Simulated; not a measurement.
# ZrC: one candidate structure, part 3 of 3

Aim: relax ZrC from this start, CrB type (Cmcm, No. 63), and see where it ends.

DFT r2SCAN, scalar-relativistic, plane waves, PAW.

## 4. The relaxation

input.yaml

```yaml
crystal:
  lattice:
    - [1.6168764119, -5.104087551, 0.0]
    - [1.6168764119, 5.104087551, 0.0]
    - [0.0, 0.0, 3.3529740005]
  atoms:
    - { symbol: Zr, position: [0.8611928713, 0.1388071287, 0.75] }
    - { symbol: Zr, position: [0.1388071287, 0.8611928713, 0.25] }
    - { symbol: C, position: [0.6407912188, 0.3592087812, 0.75] }
    - { symbol: C, position: [0.3592087812, 0.6407912188, 0.25] }
basis:
  ecutwfc: 500
kpoints:
  mp_grid: { grid: [16, 16, 14] }
hamiltonian:
  xc: r2scan
scf:
  occupations: { method: gaussian, width: 0.1 }
output:
  forces: true
  stress: true
  eigenvalues: true
relax:
  adjacent_minimum: "off"
  f_tol: 0.01
  max_steps: 80
  cell: { stress_tol: 0.05 }
```

On the command line:

```
dft run input.yaml --threads 1 --pin off --max-ram 2560MiB --backend cpu --events-out ev --progress --plain --runs-dir out
```

What it wrote:

```text
Warning: RAYON_NUM_THREADS=1 ignored (pool sized by the plan → 1); use --threads N
Engine: dft, x86_64-unknown-linux-gnu
Pseudopotentials: kind: paw
Pseudopotential: Zr, paw, valence charge 12, recommended cutoff 500 eV (meta_gga), Zr.paw
Pseudopotential: C, paw, valence charge 4, recommended cutoff 500 eV (meta_gga), C.paw
Functional definition: r2SCAN
  parameter k0 = 0.174
  parameter k1 = 0.065
  parameter a1 = 4.9479
  exchange = r2scan_x(k0 = k0, k1 = k1, a1 = a1)
  correlation = r2scan_c
Crystal: 4 atoms, lattice volume = 55.342 Å³
Basis set: ecut = 500 eV, 1423 PW (Γ), exchange–correlation on 160×160×100 points (64 copies of the dense FFT grid, shifted against one another)
Bands: 20, of which v1, the nominal top of the filled ones, is band 16 counted from 1 (15 counted from 0)
Symmetry: 8 space group operations
Space group: Cmcm (ITA 63), of the structure as read, at distance tolerance 3.8e-5 Å
k-points: 584 of 3584
Non-local potential: Zr, projectors of the file, l = 0: 3, l = 1: 2, l = 2: 2, l = 3: 2
Non-local potential: C, projectors of the file, l = 0: 2, l = 1: 2, l = 2: 1
PAW form: soft (Blöchl's): semilocal exchange-correlation on the pseudo side does not see the compensation charge
PAW frozen core: Zr, regenerated for the run's functional (the file was generated under x = pbe(κ = 0.804, μ = 0.2195149727645171), c = pbe(β = 0.06672455060314922))
PAW frozen core: C, regenerated for the run's functional (the file was generated under x = pbe(κ = 0.804, μ = 0.2195149727645171), c = pbe(β = 0.06672455060314922))
PAW one-centre angular grid: Zr, 590 points (default); XC on 160 Gauss nodes
PAW one-centre angular grid: C, 302 points (default); XC on 239 of its mesh's 2573 points in the sphere
Initial density: superposition of atomic densities (neutral atoms: chi_scale 0, normalization atom), corrected by the library's trained network
Initial wavefunctions: pseudopotential atomic-orbital guess
Functional: x = r2scan, c = r2scan; τ floored in thin density (d = 2e-4 eV/Å³)
SCF iter   1: F=—  HF=-8895.401209 eV  |F-HF|=—  |Δ(HF+E_count)|=         —  Δρ=1.25e-2  dr2=1.26e-1  dr2_τ=2.31e-1  ethr=1.77e-3  ⟨swp⟩=4.7  Hψ=52614  notcnv=0
preconditioner: auto → Kerker (q_TF=auto, 2.490 Å⁻¹)  [metal: Δε(μ)=0.013 eV  Ē_g=7.205 eV  σ=0.100 eV  W_gap=0.07  n_scr=14 (ndim 8)  ℏωp=20.0 eV  f_vac=0.000  D(μ)=0.27/eV (n_scr^D=0)]
SCF iter   2: F=—  HF=-8895.479294 eV  |F-HF|=—  |Δ(HF+E_count)|=   7.81e-2  Δρ=6.57e-3  dr2=2.50e-2  dr2_τ=1.78e-3  ethr=3.94e-4  ⟨swp⟩=2.0  Hψ=23292  notcnv=0
SCF iter   3: F=—  HF=-8895.478549 eV  |F-HF|=—  |Δ(HF+E_count)|=   7.45e-4  Δρ=2.02e-3  dr2=1.31e-3  dr2_τ=1.27e-4  ethr=7.82e-5  ⟨swp⟩=2.6  Hψ=19049  notcnv=0
SCF iter   4: F=—  HF=-8895.478899 eV  |F-HF|=—  |Δ(HF+E_count)|=   3.50e-4  Δρ=9.19e-4  dr2=7.59e-4  dr2_τ=4.17e-5  ethr=4.08e-6  ⟨swp⟩=2.0  Hψ=16528  notcnv=0
SCF iter   5: F=—  HF=-8895.478848 eV  |F-HF|=—  |Δ(HF+E_count)|=   5.07e-5  Δρ=2.11e-4  dr2=3.55e-5  dr2_τ=1.06e-6  ethr=2.37e-6  ⟨swp⟩=2.0  Hψ=16097  notcnv=0
SCF iter   6: F=—  HF=-8895.478859 eV  |F-HF|=—  |Δ(HF+E_count)|=   1.10e-5  Δρ=4.12e-5  dr2=1.30e-6  dr2_τ=1.77e-8  ethr=1.11e-7  ⟨swp⟩=2.0  Hψ=16447  notcnv=0
SCF iter   7: F=—  HF=-8895.478861 eV  |F-HF|=—  |Δ(HF+E_count)|=   1.33e-6  Δρ=1.24e-5  dr2=1.45e-7  dr2_τ=5.94e-9  ethr=4.06e-9  ⟨swp⟩=2.1  Hψ=19788  notcnv=0
SCF iter   8: F=-8895.478861 eV  HF=-8895.478861 eV  |F-HF|=3.78e-10  |Δ(HF+E_count)|=   4.21e-8  Δρ=1.68e-6  dr2=2.91e-9  dr2_τ=1.62e-10  ethr=3.13e-10  ⟨swp⟩=4.5  Hψ=44391  notcnv=0
SCF 1 converged in 8 iterations: F = -8895.478861 eV  dr2 = 2.91e-9
relax step   1: F+E_penalty+E_count = -8895.47886070 eV  Δ(F+E_penalty+E_count) = +0.000e0 eV  max|allowed force component| = 6.070e-2 eV/Å  Δτ_max = 0.0000 Å  P = +0.021 GPa  Ω = 55.342 Å³  (8 SCF iters, dr2 threshold 1.00e-7 eV, accepted)
Crystal: 4 atoms, lattice volume = 55.096 Å³
Basis set: ecut = 500 eV, 1431 PW (Γ), exchange–correlation on 160×160×100 points (64 copies of the dense FFT grid, shifted against one another)
Initial density: handed on by an earlier stage of this run
Initial wavefunctions: those handed on with the density
iter 1 solved again at ethr=8.54e-7 eV; its pass at ethr=3.10e-3 eV (dr2=2.73e-4 eV) is discarded
SCF iter   1: F=—  HF=-8895.475947 eV  |F-HF|=—  |Δ(HF+E_count)|=         —  Δρ=1.16e-3  dr2=2.76e-4  dr2_τ=5.78e-3  ethr=8.54e-7  ⟨swp⟩=2.7  Hψ=76255  notcnv=0
preconditioner: auto → Kerker (q_TF=auto, 2.492 Å⁻¹)  [metal: Δε(μ)=0.015 eV  Ē_g=7.109 eV  σ=0.100 eV  W_gap=0.08  n_scr=14 (ndim 8)  ℏωp=20.0 eV  f_vac=0.000  D(μ)=0.37/eV (n_scr^D=0)]
SCF iter   2: F=—  HF=-8895.477480 eV  |F-HF|=—  |Δ(HF+E_count)|=   1.53e-3  Δρ=6.88e-4  dr2=1.41e-4  dr2_τ=5.60e-6  ethr=8.54e-7  ⟨swp⟩=2.0  Hψ=21049  notcnv=0
SCF iter   3: F=—  HF=-8895.477545 eV  |F-HF|=—  |Δ(HF+E_count)|=   6.51e-5  Δρ=2.92e-4  dr2=6.84e-5  dr2_τ=9.80e-6  ethr=4.41e-7  ⟨swp⟩=2.0  Hψ=16357  notcnv=0
SCF iter   4: F=—  HF=-8895.477539 eV  |F-HF|=—  |Δ(HF+E_count)|=   6.54e-6  Δρ=1.07e-4  dr2=9.61e-6  dr2_τ=2.89e-7  ethr=2.14e-7  ⟨swp⟩=2.1  Hψ=15328  notcnv=0
SCF iter   5: F=—  HF=-8895.477540 eV  |F-HF|=—  |Δ(HF+E_count)|=   1.34e-6  Δρ=2.94e-5  dr2=7.14e-7  dr2_τ=1.41e-8  ethr=3.00e-8  ⟨swp⟩=2.0  Hψ=15993  notcnv=0
SCF iter   6: F=-8895.477540 eV  HF=-8895.477540 eV  |F-HF|=8.51e-9  |Δ(HF+E_count)|=   2.04e-7  Δρ=5.99e-6  dr2=1.96e-8  dr2_τ=1.37e-9  ethr=7.20e-10  ⟨swp⟩=5.3  Hψ=51056  notcnv=0
the search or the solves at the SCF's close seem to have found levels that the self-consistency loop had missed (the run counts 1). By its estimate they hold under 1e-12 electrons; where the run keeps them, the occupations were computed again with them
SCF 2 converged in 6 iterations: F = -8895.477540 eV  dr2 = 1.96e-8
relax step   2: F+E_penalty+E_count = -8895.47754045 eV  Δ(F+E_penalty+E_count) = +1.320e-3 eV  max|allowed force component| = 1.986e-1 eV/Å  Δτ_max = 0.0166 Å  P = +0.347 GPa  Ω = 55.096 Å³  energy of the carried Pulay correction = +1.091e-4 eV  (6 SCF iters, dr2 threshold 2.30e-7 eV, rejected (line search))
Crystal: 4 atoms, lattice volume = 55.324 Å³
iter 1 solved again at ethr=4.83e-6 eV; its pass at ethr=3.10e-3 eV (dr2=1.55e-3 eV) is discarded
SCF iter   1: F=—  HF=-8895.476075 eV  |F-HF|=—  |Δ(HF+E_count)|=         —  Δρ=1.26e-3  dr2=1.36e-3  dr2_τ=6.91e-3  ethr=4.83e-6  ⟨swp⟩=2.9  Hψ=71242  notcnv=0
preconditioner: auto → Kerker (q_TF=auto, 2.490 Å⁻¹)  [metal: Δε(μ)=0.014 eV  Ē_g=7.077 eV  σ=0.100 eV  W_gap=0.08  n_scr=14 (ndim 8)  ℏωp=20.0 eV  f_vac=0.000  D(μ)=0.37/eV (n_scr^D=0)]
SCF iter   2: F=—  HF=-8895.479311 eV  |F-HF|=—  |Δ(HF+E_count)|=   3.24e-3  Δρ=7.34e-4  dr2=4.33e-4  dr2_τ=6.17e-6  ethr=4.26e-6  ⟨swp⟩=2.0  Hψ=19721  notcnv=0
SCF iter   3: F=—  HF=-8895.479266 eV  |F-HF|=—  |Δ(HF+E_count)|=   4.48e-5  Δρ=2.59e-4  dr2=6.17e-5  dr2_τ=3.94e-6  ethr=1.35e-6  ⟨swp⟩=2.0  Hψ=16315  notcnv=0
SCF iter   4: F=—  HF=-8895.479258 eV  |F-HF|=—  |Δ(HF+E_count)|=   7.66e-6  Δρ=1.08e-4  dr2=1.59e-5  dr2_τ=4.62e-7  ethr=1.93e-7  ⟨swp⟩=2.2  Hψ=15208  notcnv=0
SCF iter   5: F=—  HF=-8895.479257 eV  |F-HF|=—  |Δ(HF+E_count)|=   7.94e-7  Δρ=6.53e-5  dr2=3.69e-6  dr2_τ=1.58e-7  ethr=4.97e-8  ⟨swp⟩=2.0  Hψ=14830  notcnv=0
SCF iter   6: F=—  HF=-8895.479257 eV  |F-HF|=—  |Δ(HF+E_count)|=   5.42e-7  Δρ=1.08e-5  dr2=1.01e-7  dr2_τ=4.79e-9  ethr=1.15e-8  ⟨swp⟩=2.0  Hψ=16155  notcnv=0
SCF iter   7: F=—  HF=-8895.479257 eV  |F-HF|=—  |Δ(HF+E_count)|=   2.54e-7  Δρ=2.46e-6  dr2=4.62e-9  dr2_τ=1.62e-10  ethr=3.15e-10  ⟨swp⟩=2.1  Hψ=17769  notcnv=0
SCF iter   8: F=—  HF=-8895.479257 eV  |F-HF|=—  |Δ(HF+E_count)|=   1.50e-9  Δρ=4.29e-7  dr2=1.13e-10  dr2_τ=2.82e-12  ethr=1.44e-11  ⟨swp⟩=2.1  Hψ=17075  notcnv=0
SCF iter   9: F=-8895.479257 eV  HF=-8895.479257 eV  |F-HF|=1.82e-12  |Δ(HF+E_count)|=  1.26e-10  Δρ=1.08e-7  dr2=7.55e-12  dr2_τ=2.14e-13  ethr=1.00e-12  ⟨swp⟩=4.8  Hψ=43803  notcnv=0
the search or the solves at the SCF's close seem to have found levels that the self-consistency loop had missed (the run counts 1). By its estimate they hold under 1e-12 electrons; where the run keeps them, the occupations were computed again with them
SCF 3 converged in 9 iterations: F = -8895.479257 eV  dr2 = 7.55e-12
relax step   3: F+E_penalty+E_count = -8895.47925708 eV  Δ(F+E_penalty+E_count) = -3.964e-4 eV  max|allowed force component| = 4.449e-2 eV/Å  Δτ_max = 0.0090 Å  P = -0.418 GPa  Ω = 55.324 Å³  energy of the carried Pulay correction = +8.116e-6 eV  (9 SCF iters, accepted)
Crystal: 4 atoms, lattice volume = 54.988 Å³
iter 1 solved again at ethr=7.53e-7 eV; its pass at ethr=3.10e-3 eV (dr2=2.41e-4 eV) is discarded
SCF iter   1: F=—  HF=-8895.477454 eV  |F-HF|=—  |Δ(HF+E_count)|=         —  Δρ=5.97e-4  dr2=2.16e-4  dr2_τ=2.05e-3  ethr=7.53e-7  ⟨swp⟩=2.4  Hψ=73003  notcnv=0
preconditioner: auto → Kerker (q_TF=auto, 2.493 Å⁻¹)  [metal: Δε(μ)=0.008 eV  Ē_g=7.106 eV  σ=0.100 eV  W_gap=0.04  n_scr=14 (ndim 8)  ℏωp=20.0 eV  f_vac=0.000  D(μ)=0.36/eV (n_scr^D=0)]
SCF iter   2: F=—  HF=-8895.479596 eV  |F-HF|=—  |Δ(HF+E_count)|=   2.14e-3  Δρ=4.02e-4  dr2=1.05e-4  dr2_τ=3.97e-6  ethr=6.75e-7  ⟨swp⟩=2.0  Hψ=21046  notcnv=0
SCF iter   3: F=—  HF=-8895.479594 eV  |F-HF|=—  |Δ(HF+E_count)|=   1.85e-6  Δρ=2.22e-4  dr2=4.61e-5  dr2_τ=7.66e-6  ethr=3.30e-7  ⟨swp⟩=2.0  Hψ=16358  notcnv=0
SCF iter   4: F=—  HF=-8895.479589 eV  |F-HF|=—  |Δ(HF+E_count)|=   4.42e-6  Δρ=1.16e-4  dr2=1.35e-5  dr2_τ=4.99e-7  ethr=1.44e-7  ⟨swp⟩=1.1  Hψ=11994  notcnv=0
SCF iter   5: F=—  HF=-8895.479588 eV  |F-HF|=—  |Δ(HF+E_count)|=   1.76e-6  Δρ=3.75e-5  dr2=1.15e-6  dr2_τ=4.94e-8  ethr=4.22e-8  ⟨swp⟩=2.0  Hψ=14780  notcnv=0
SCF iter   6: F=-8895.479588 eV  HF=-8895.479588 eV  |F-HF|=9.77e-8  |Δ(HF+E_count)|=   2.24e-8  Δρ=1.49e-5  dr2=1.98e-7  dr2_τ=9.63e-9  ethr=1.25e-9  ⟨swp⟩=5.0  Hψ=53651  notcnv=0
SCF 4 converged in 6 iterations: F = -8895.479588 eV  dr2 = 1.98e-7
relax step   4: F+E_penalty+E_count = -8895.47958764 eV  Δ(F+E_penalty+E_count) = -3.306e-4 eV  max|allowed force component| = 5.790e-3 eV/Å  Δτ_max = 0.0050 Å  P = +0.305 GPa  Ω = 54.988 Å³  energy of the carried Pulay correction = +1.568e-4 eV  (6 SCF iters, dr2 threshold 4.00e-7 eV, accepted)
Crystal: 4 atoms, lattice volume = 55.013 Å³
iter 1 solved again at ethr=3.25e-7 eV; its pass at ethr=3.10e-3 eV (dr2=1.04e-4 eV) is discarded
SCF iter   1: F=—  HF=-8895.479529 eV  |F-HF|=—  |Δ(HF+E_count)|=         —  Δρ=3.93e-4  dr2=1.06e-4  dr2_τ=1.26e-4  ethr=3.25e-7  ⟨swp⟩=2.0  Hψ=70533  notcnv=0
preconditioner: auto → Kerker (q_TF=auto, 2.493 Å⁻¹)  [metal: Δε(μ)=0.003 eV  Ē_g=7.100 eV  σ=0.100 eV  W_gap=0.02  n_scr=14 (ndim 8)  ℏωp=20.0 eV  f_vac=0.000  D(μ)=0.35/eV (n_scr^D=0)]
SCF iter   2: F=—  HF=-8895.479625 eV  |F-HF|=—  |Δ(HF+E_count)|=   9.58e-5  Δρ=2.14e-4  dr2=2.77e-5  dr2_τ=1.01e-6  ethr=3.25e-7  ⟨swp⟩=2.3  Hψ=19318  notcnv=0
SCF iter   3: F=—  HF=-8895.479618 eV  |F-HF|=—  |Δ(HF+E_count)|=   6.49e-6  Δρ=5.44e-5  dr2=2.40e-6  dr2_τ=1.95e-7  ethr=8.65e-8  ⟨swp⟩=2.4  Hψ=17088  notcnv=0
SCF iter   4: F=-8895.479618 eV  HF=-8895.479618 eV  |F-HF|=4.24e-8  |Δ(HF+E_count)|=   2.54e-7  Δρ=2.36e-5  dr2=3.57e-7  dr2_τ=1.37e-8  ethr=1.25e-9  ⟨swp⟩=5.3  Hψ=54647  notcnv=0
the search or the solves at the SCF's close seem to have found levels that the self-consistency loop had missed (the run counts 1). By its estimate they hold under 1e-12 electrons; where the run keeps them, the occupations were computed again with them
SCF 5 converged in 4 iterations: F = -8895.479618 eV  dr2 = 3.57e-7
relax step   5: F+E_penalty+E_count = -8895.47961845 eV  Δ(F+E_penalty+E_count) = -3.081e-5 eV  max|allowed force component| = 5.093e-3 eV/Å  Δτ_max = 0.0003 Å  P = +0.055 GPa  Ω = 55.013 Å³  energy of the carried Pulay correction = +1.459e-4 eV  (4 SCF iters, dr2 threshold 4.00e-7 eV, accepted)
Crystal: 4 atoms, lattice volume = 55.121 Å³
iter 1 solved again at ethr=5.28e-7 eV; its pass at ethr=3.10e-3 eV (dr2=1.69e-4 eV) is discarded
SCF iter   1: F=—  HF=-8895.479131 eV  |F-HF|=—  |Δ(HF+E_count)|=         —  Δρ=4.11e-4  dr2=1.65e-4  dr2_τ=7.70e-4  ethr=5.28e-7  ⟨swp⟩=2.0  Hψ=70578  notcnv=0
preconditioner: auto → Kerker (q_TF=auto, 2.492 Å⁻¹)  [metal: Δε(μ)=0.006 eV  Ē_g=7.099 eV  σ=0.100 eV  W_gap=0.03  n_scr=14 (ndim 8)  ℏωp=20.0 eV  f_vac=0.000  D(μ)=0.35/eV (n_scr^D=0)]
SCF iter   2: F=—  HF=-8895.479672 eV  |F-HF|=—  |Δ(HF+E_count)|=   5.41e-4  Δρ=2.22e-4  dr2=4.61e-5  dr2_τ=2.20e-6  ethr=5.17e-7  ⟨swp⟩=2.0  Hψ=20717  notcnv=0
SCF iter   3: F=—  HF=-8895.479669 eV  |F-HF|=—  |Δ(HF+E_count)|=   3.07e-6  Δρ=1.04e-4  dr2=1.48e-5  dr2_τ=1.35e-6  ethr=1.44e-7  ⟨swp⟩=2.0  Hψ=15138  notcnv=0
SCF iter   4: F=—  HF=-8895.479667 eV  |F-HF|=—  |Δ(HF+E_count)|=   2.21e-6  Δρ=4.42e-5  dr2=2.15e-6  dr2_τ=8.80e-8  ethr=4.62e-8  ⟨swp⟩=2.3  Hψ=15884  notcnv=0
SCF iter   5: F=—  HF=-8895.479667 eV  |F-HF|=—  |Δ(HF+E_count)|=   1.26e-7  Δρ=2.14e-5  dr2=2.55e-7  dr2_τ=1.37e-8  ethr=6.73e-9  ⟨swp⟩=2.1  Hψ=14872  notcnv=0
SCF iter   6: F=-8895.479667 eV  HF=-8895.479667 eV  |F-HF|=9.91e-10  |Δ(HF+E_count)|=   8.49e-8  Δρ=3.49e-6  dr2=1.03e-8  dr2_τ=2.30e-10  ethr=3.85e-10  ⟨swp⟩=4.2  Hψ=43458  notcnv=0
SCF 6 converged in 6 iterations: F = -8895.479667 eV  dr2 = 1.03e-8
relax step   6: F+E_penalty+E_count = -8895.47966679 eV  Δ(F+E_penalty+E_count) = -4.834e-5 eV  max|allowed force component| = 9.714e-4 eV/Å  Δτ_max = 0.0025 Å  P = +0.004 GPa  Ω = 55.121 Å³  energy of the carried Pulay correction = +9.795e-5 eV  (6 SCF iters, dr2 threshold 1.23e-7 eV, accepted)
Initial wavefunctions: pseudopotential atomic-orbital guess (no wavefunctions were taken with the density)
iter 1 solved again at ethr=5.61e-8 eV; its pass at ethr=3.10e-3 eV (dr2=1.80e-5 eV) is discarded
SCF iter   1: F=—  HF=-8895.479579 eV  |F-HF|=—  |Δ(HF+E_count)|=         —  Δρ=1.57e-5  dr2=2.27e-8  dr2_τ=1.20e-7  ethr=5.61e-8  ⟨swp⟩=3.5  Hψ=86321  notcnv=0
preconditioner: auto → Kerker (q_TF=auto, 2.492 Å⁻¹)  [metal: Δε(μ)=0.002 eV  Ē_g=7.097 eV  σ=0.100 eV  W_gap=0.01  n_scr=14 (ndim 8)  ℏωp=20.0 eV  f_vac=0.000  D(μ)=0.35/eV (n_scr^D=0)]
SCF iter   2: F=—  HF=-8895.479579 eV  |F-HF|=—  |Δ(HF+E_count)|=   5.42e-7  Δρ=8.15e-6  dr2=8.56e-9  dr2_τ=6.22e-9  ethr=7.09e-11  ⟨swp⟩=2.4  Hψ=21586  notcnv=0
SCF iter   3: F=—  HF=-8895.479579 eV  |F-HF|=—  |Δ(HF+E_count)|=   3.09e-8  Δρ=1.14e-6  dr2=1.35e-9  dr2_τ=1.53e-10  ethr=2.67e-11  ⟨swp⟩=2.1  Hψ=19625  notcnv=0
SCF iter   4: F=—  HF=-8895.479579 eV  |F-HF|=—  |Δ(HF+E_count)|=  2.29e-10  Δρ=5.44e-7  dr2=2.44e-10  dr2_τ=2.81e-11  ethr=4.22e-12  ⟨swp⟩=2.0  Hψ=16303  notcnv=0
SCF iter   5: F=-8895.479579 eV  HF=-8895.479579 eV  |F-HF|=0.00e0  |Δ(HF+E_count)|=  1.13e-10  Δρ=1.97e-7  dr2=1.05e-11  dr2_τ=4.30e-12  ethr=1.00e-12  ⟨swp⟩=3.0  Hψ=48037  notcnv=0
SCF 7 converged in 5 iterations: F = -8895.479579 eV  dr2 = 1.05e-11
relax step   7: F+E_penalty+E_count = -8895.47957909 eV  Δ(F+E_penalty+E_count) = +8.770e-5 eV  max|allowed force component| = 1.072e-3 eV/Å  Δτ_max = 0.0000 Å  P = +0.003 GPa  Ω = 55.121 Å³  stress off target by 1.99e-2 GPa  SCF on the basis re-selected at this cell (its energy is not comparable with the rows above)  (5 SCF iters)
basis re-selected at this cell: Δ(F+E_penalty+E_count) = +8.770e-5 eV, ΔP = -0.000 GPa vs the last step (what re-selecting the basis moved, of the pressure what is left beyond the Pulay correction that the steps carried, after the strain that the cell walked since its last selection, with what the two solves' SCF thresholds leave and, on support functions, any second-order correction that the steps lacked; it is no measure of the basis error at this ecutwfc). This SCF's stress stands 1.99e-2 GPa from its target on what of the cell is left free (relax.cell.stress_tol is 5.00e-2 GPa) and its largest allowed force component is 1.07e-3 eV/Å (relax.f_tol is 1.00e-2 eV/Å): within both
SCF converged after 5 iterations
Free energy (F): -8895.479579 eV
Harris-Foulkes:  -8895.479579 eV  (|F-HF|=0.00e0)
Internal energy: -8895.477816 eV  (E = F + TS)
E sigma→0 (E₀):  -8895.478697 eV
Entropy (-TS):   -0.001763 eV (-0.441 meV/atom)
Fermi energy:    14.148032 eV
--- Per-component energies (eV) ---
  E_band       = -151.019101
  E_kinetic    = 842.163556
  E_local      = -1329.001168  (includes V_loc(G=0)·N_el)
  E_nonlocal   = 208.355912
  E_hartree    = 411.416057
  E_xc         = -408.196752
  E_vxc        = -554.958933  (∫ρ·V_xc dr)
  E_paw        = -6141.190521  (= ΣΔE_a)
  E_vpaw       = -171.823641  (= ΣTr[D̂ρ^β])
  E_aug_tail   = 0.000028  (compensation charges beyond the density's cutoff)
  E_vtau       = 31.413060  (kinetic-family band-sum trace: ∫τ·v_τ [+ j·A + Jᵃ·Aᵃ] dr)
  E_ewald      = -2478.645897
  E_core_change = -0.379031  (= ΣΔE_core)
  E_smearing   = -0.001763  (= −TS)
  E_closure    = 0.000000  (closes the sum)
  Σ components = -8895.479579   (vs F -8895.479579, Δ=0.00e0)
--- Forces (eV/Å), atoms counted from 1 ---
  atom   1  Zr     0.00000000    -0.00107200     0.00000000
  atom   2  Zr     0.00000000     0.00107200     0.00000000
  atom   3  C      0.00000000    -0.00021129     0.00000000
  atom   4  C      0.00000000     0.00021129     0.00000000
  max |Σ_I F_I| component: 6.25e-17 eV/Å
--- Stress (GPa, compression-positive) ---
        0.019946       0.000000      -0.000000
        0.000000      -0.007097       0.000000
       -0.000000       0.000000      -0.002860
  P = ⅓ Tr σ = 0.0033 GPa (0.033 kbar)
--- Band table (eV; the first three rows and the last of 584) ---
  k-point 0: bands = ["-36.0608", "-35.9292", "-13.9389", "-13.3065", "-13.1911", "-13.1624", "-13.0308", "-13.0291", "2.1808", "3.3722", "11.1773", "12.6581", "13.4867", "13.8718", "13.9320", "14.2935", "14.5977", "14.7814", "15.4783", "15.5541"]
  k-point 1: bands = ["-36.0576", "-35.9292", "-13.9290", "-13.3333", "-13.1916", "-13.1577", "-13.0575", "-13.0277", "2.2621", "3.4388", "11.1668", "12.3811", "13.5303", "13.5713", "13.6502", "13.9688", "14.5179", "15.0346", "15.6204", "15.7286"]
  k-point 2: bands = ["-36.0483", "-35.9296", "-13.9002", "-13.4006", "-13.2013", "-13.1445", "-13.1313", "-13.0241", "2.4974", "3.6288", "11.1383", "11.7961", "12.8729", "13.1311", "13.3031", "13.3063", "14.7208", "15.4306", "15.8551", "16.1895"]
  k-point 583: bands = ["-35.9627", "-35.9627", "-13.9270", "-13.9270", "-13.2167", "-13.2167", "-13.0349", "-13.0349", "4.9008", "4.9008", "8.7493", "8.7493", "11.0172", "11.0172", "11.4101", "11.4101", "17.6762", "17.6762", "18.1896", "18.1896"]
--- Relaxed structure (6 steps of the walk, 5 accepted, 1 SCFs on fresh bases) ---
  F+E_penalty+E_count = -8895.47957909 eV   max|allowed force component| = 1.072e-3 eV/Å   (the final SCF, on the basis selected at the relaxed cell)
  cell:  # Å, volume = 55.1206 Å³
    - [1.6149806630578516, -5.08072266325407, 3.1747141765105247e-35]
    - [1.6149806630578516, 5.08072266325407, 1.929676345305988e-34]
    - [2.329995035187233e-34, 5.295443261789165e-35, 3.358854857915542]
  atoms:
    - { symbol: Zr, position: [0.8615730694181769, 0.1384269305818231, 0.75] }
    - { symbol: Zr, position: [0.1384269305818231, 0.8615730694181769, 0.25] }
    - { symbol: C, position: [0.6396584686062288, 0.36034153139377106, 0.75] }
    - { symbol: C, position: [0.36034153139377106, 0.6396584686062288, 0.25] }
```

Run time: 4.6 min. Hardware: 1 thread of Intel Xeon 6975P-C (Granite Rapids), shared host; peak memory 1.1 GiB.

The steps of the relaxation:

```csv
step,E - E(step 1) (eV/cell),largest force component (eV/Å),pressure (GPa),volume (Å³)
1,0.0000,0.0607,0.02,55.34
2,0.0013,0.1986,0.35,55.10
3,-0.0004,0.0445,-0.42,55.32
4,-0.0007,0.0058,0.31,54.99
5,-0.0008,0.0051,0.06,55.01
6,-0.0008,0.0010,0.00,55.12
7,-0.0007,0.0011,0.00,55.12
```

Step 1 is the start. Step 7 repeats the geometry before it on a plane-wave basis chosen anew for that cell, so its energy need not be comparable with the rows above. Step 2 was tried and not accepted.

Lengths and angles in the start's conventional setting:

|  | before | after | change |
| --- | --- | --- | --- |
| a (Å) | 3.234 | 3.230 | -0.1 % |
| b (Å) | 10.208 | 10.161 | -0.5 % |
| c (Å) | 3.353 | 3.359 | +0.2 % |
| volume (Å³/atom) | 13.84 | 13.78 | -0.4 % |
| shortest distance (Å) | 2.250 | 2.255 | +0.2 % |
| space group (0.01 Å) | Cmcm | Cmcm | same |

Forces and stress were held to the start's 8 operations: a distortion of lower symmetry was not tested.

## 5. Results

The summary covers parts 1 to 3. Changes of volume or cell count from the first structure of part 1.

Formation energies count from the elements, computed with the same settings in runs not shown here.

| quantity | value |
| --- | --- |
| cell (conventional) | a = 3.230 Å, b = 10.161 Å, c = 3.359 Å, α = 90.00°, β = 90.00°, γ = 90.00° |
| space group | Cmcm (No. 63) |
| volume | 13.78 Å³/atom |
| gap on the mesh | none (metal) |
| formation energy from the elements | -0.524 eV/atom |

In words: The space group stayed Cmcm, and from the first guess the volume went from 12.98 to 13.78 Å³/atom. With -0.52 eV/atom it lies under the elements, which doesn't yet make it stable against other compounds of them.
